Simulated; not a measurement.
What does this script print? It uses an electronic-structure code, Python API.

Script `hfn_alloy.py`:
```python
# -*- coding: utf-8 -*-
"""Mixing of Hf and Ta on the rocksalt lattice, after relaxing cells and atoms."""

from collections import Counter
import warnings

import dft as az
import numpy as np
from tabulate import tabulate


def rocksalt(first, second, a):
    return (
        az.Lattice.fcc(a)
        .space_group(225)
        .atom(first, (0, 0, 0))
        .atom(second, (0.5, 0.5, 0.5))
        .primitive()
    )

A_FIRST, A_LAST = 4.51, 4.36


def run_phase(name, crystal):
    calc = (
        crystal.calculation()
        .functional(az.Functional.PBE)
        .basis(450)
        .kpoints(spacing=0.27)  # the mesh must be finer for metals
        .occupations("cold", width=0.1)
        .band_table()
    )
    calc = calc.relax(force_tolerance=0.03, max_steps=60, cell=True)
    return calc.run(threads=1)


def volume_per_atom(outcome):
    return abs(np.linalg.det(outcome.lattice.cell_ang)) / len(outcome.lattice.sites)


def counts(outcome):
    return Counter(site.symbol for site in outcome.lattice.sites)


def main():
    warnings.simplefilter("ignore", az.DeckWarning)

    # swap the mixed sites of the conventional cell one by one
    phases = {}
    for k in range(4 + 1):
        a = A_FIRST + (A_LAST - A_FIRST) * k / 4
        cell = rocksalt("Hf", "N", a).conventional().resolved()
        sites = [site.position for site in cell.sites if site.symbol == "Hf"]
        for position in sites[:k]:
            cell = cell.substitution("Ta", at=position, replaces="Hf")
        phases[f"Hf{4 - k}Ta{k}"] = cell.resolved()

    done = {name: run_phase(name, crystal) for name, crystal in phases.items()}

    # x is the share of the second element on the mixed sites; both end members stand on this same lattice
    x = {name: counts(o)["Ta"] / (counts(o)["Hf"] + counts(o)["Ta"]) for name, o in done.items()}
    first, last = min(x, key=x.get), max(x, key=x.get)
    energy = {name: o.report["energy_sigma0_ev"] / len(o.lattice.sites) for name, o in done.items()}
    volume = {name: volume_per_atom(o) for name, o in done.items()}
    rows = []
    for name in sorted(done, key=x.get):
        line = lambda table: (1 - x[name]) * table[first] + x[name] * table[last]
        rows.append((name, x[name], 1000 * (energy[name] - line(energy)), volume[name], 100 * (volume[name] / line(volume) - 1)))
    print(tabulate(rows, headers=["cell", "x(Ta)", "E_mix (meV/atom)", "V (A^3/atom)", "excess V (%)"], floatfmt=".4f", tablefmt="plain"))


if __name__ == "__main__":
    main()
```

```console
$ python hfn_alloy.py
cell      x(Ta)    E_mix (meV/atom)    V (A^3/atom)    excess V (%)
Hf4Ta0   0.0000              0.0000         11.7564          0.0000
Hf3Ta1   0.2500             -9.8930         11.4776         -0.3047
Hf2Ta2   0.5000            -10.3464         11.2299         -0.3465
Hf1Ta3   0.7500             -6.1999         10.9976         -0.2504
Hf0Ta4   1.0000              0.0000         10.7815          0.0000
```

Reading the output:
- Total energies depend on the potentials; only differences at equal settings carry meaning.
- Spin is left out of this run.
- For the metals among these phases the mesh is modest: differences between phases can be off by up to 40 meV an atom.
- Spin-orbit coupling, which matters for elements this heavy, is left out.
- These are small ordered cells, with both end members on the same lattice, which need not be their own; they aren't random solutions. Differences under about 40 meV an atom lie within the error of mesh and functional.
- The cells are prototypes set up for this calculation and needn't exist.
- It ran for 3.7 min on 1 thread of Arm Neoverse V2, with other jobs on the host, peak memory 0.59 GiB.

(A comment or docstring line of the script was reworded after the run, the code is as it ran; lines on the test bed's own set-up are left out of the output.)
